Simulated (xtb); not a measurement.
**C3H9NSSi (SMILES CS[SiH]1CCN1): GFN0-xTB (hydrogen mass 4 u, md dump 100 fs, md temperature 298.15 K, md time 1 ps)**

Wanted: a short trajectory of C3H9NSSi. 

The results are computed with xtb 6.7.1.

4 further runs of the same task are left out: 1 that didn't finish, 3 set aside as unsound or not needed.

## 1. The structure to begin with

C3H9NSSi: 15 atoms, total charge 0, spin state singlet. As SMILES, `CS[SiH]1CCN1`. Geometry: relaxed at GFN2-xTB. This is one conformer, not always the lowest. The run starts from this shape.

Bond lengths: C1–S2 1.818 Å, S2–Si3 2.141 Å, Si3–C4 1.899 Å, C4–C5 1.530 Å, Si3–N6 1.715 Å, C5–N6 1.457 Å, C1–H7 1.085 Å, C1–H8 1.085 Å, C1–H9 1.085 Å, Si3–H10 1.467 Å, C4–H11 1.083 Å, C4–H12 1.084 Å, C5–H13 1.094 Å, C5–H14 1.093 Å, N6–H15 1.007 Å. Some angles: C1–S2–Si3 98.4°, S2–Si3–C4 120.3°, S2–Si3–N6 116.8°, C4–Si3–N6 76.4°, Si3–C4–C5 87.6°, C4–C5–N6 97.1°, Si3–N6–C5 97.4°, S2–C1–H7 107.0°, S2–C1–H8 109.8°, S2–C1–H9 109.5°.

## 2. Molecular dynamics at GFN0-xTB (hydrogen mass 4 u, md dump 100 fs, md temperature 298.15 K, md time 1 ps)

Input file detailed.inp:

```
$md
   temp=298.15
   time=1
   step=4
   dump=100
   hmass=4
   shake=1
$end
```

Input file struc.tmol:

```
$coord
     -3.782438016528      4.086551641764      0.828550419342  c
     -3.733494109901      0.689145323129      1.336168650939  s
      0.238955868459      0.077611051938      0.877626606799  si
      1.584667636327     -3.246020358792      1.008376757362  c
      2.614020353672     -2.804712616908     -1.657686653783  c
      1.302455936876     -0.433125227764     -2.141248671813  n
     -5.695917998541      4.719817763388      1.200202856272  h
     -2.475654606827      5.000309812066      2.118288499399  h
     -3.274366250662      4.494826970990     -1.115505331367  h
      1.498439433261      2.000123924826      2.429053960594  h
      3.037243416544     -3.571733553633      2.412329884391  h
      0.224820717047     -4.774487540173      1.098592282551  h
      4.669607740257     -2.580345434132     -1.675884716363  h
      2.092115792573     -4.257534061521     -3.029193183253  h
      1.699544087443      0.599591202083     -3.689671361071  h
$end
```

On the command line:

```sh
$ xtb struc.tmol --gfn0 --md --uhf 0 --input detailed.inp -P 1 > struc.out
```

What it wrote:

```text
* xtb version 6.7.1
[...]
[WARNING] Please study the warnings concerning your input carefully
-1- prog_main_parseArguments: The use of '--gfn0' is discouraged, please use '--gfn 0' next time
########################################################################
[...]
          :  # basis functions                  54          :
[...]
          :  # electrons                        36          :
[...]
 Zeroth order Hamiltonian       ...        0 min,  0.000 sec ( 12.622%)
[...]
         ::                     SUMMARY                     ::
         :::::::::::::::::::::::::::::::::::::::::::::::::::::
         :: total energy             -19.364687305651 Eh    ::
         :: gradient norm              0.041678733819 Eh/a0 ::
         :: HOMO-LUMO gap              4.477981947993 eV    ::
         ::.................................................::
         :: H0 energy                -19.468939913252 Eh    ::
         :: repulsion energy           0.239376784119 Eh    ::
         :: electrostat energy        -0.117921084223 Eh    ::
         :: -> Gsolv                   0.000000000000 Eh    ::
         ::    -> Gsasa                0.000000000000 Eh    ::
         ::    -> Gshift               0.000000000000 Eh    ::
         :: dispersion energy         -0.004745385491 Eh    ::
         :: short-range corr.         -0.012457706804 Eh    ::
         :: add. restraining           0.000000000000 Eh    ::
         :: total charge              -0.000000000000 e     ::
         :::::::::::::::::::::::::::::::::::::::::::::::::::::
[...]
        18        2.0000           -0.4100140             -11.1570 (HOMO)
        19                         -0.2454512              -6.6791 (LUMO)
[...]
     #   Z          covCN         q      C6AA      α(0)
     1   6 c        3.747    -0.386    32.318     8.205
     2  16 s        1.845    -0.099   142.596    20.134
     3  14 si       3.932     0.657   131.783    21.189
     4   6 c        3.750    -0.434    33.781     8.388
     5   6 c        4.171     0.362    17.147     5.955
     6   7 n        2.638    -1.046    53.025    10.902
     7   1 h        0.925     0.136     1.489     1.908
     8   1 h        0.925     0.121     1.606     1.982
     9   1 h        0.925     0.137     1.485     1.906
    10   1 h        0.917    -0.100     5.582     3.695
    11   1 h        0.925     0.117     1.638     2.002
    12   1 h        0.925     0.132     1.518     1.926
    13   1 h        0.924     0.003     3.010     2.713
    14   1 h        0.924     0.016     2.792     2.613
[...]
          | TOTAL ENERGY              -19.364687305651 Eh   |
          | GRADIENT NORM               0.041678733819 Eh/α |
          | HOMO-LUMO GAP               4.477981947993 eV   |
           -------------------------------------------------
[...]
```

Standard error:

```text
normal termination of xtb
```

Run time: 0.64 s. Hardware: 1 thread of AMD EPYC 9R45 (Zen 5), shared host.

Step by step:

```tsv
step	potential energy change (eV)
0	0.0000
1	0.3844
2	0.3040
3	0.2538
4	0.2658
5	0.2259
6	0.3581
7	0.4157
8	0.3651
9	0.2179
```

## 3. Outcome

Level: GFN0-xTB (hydrogen mass 4 u, md dump 100 fs, md temperature 298.15 K, md time 1 ps).

| quantity | value |
| --- | --- |
| potential energy of the last frame | -19.35668 Eh |
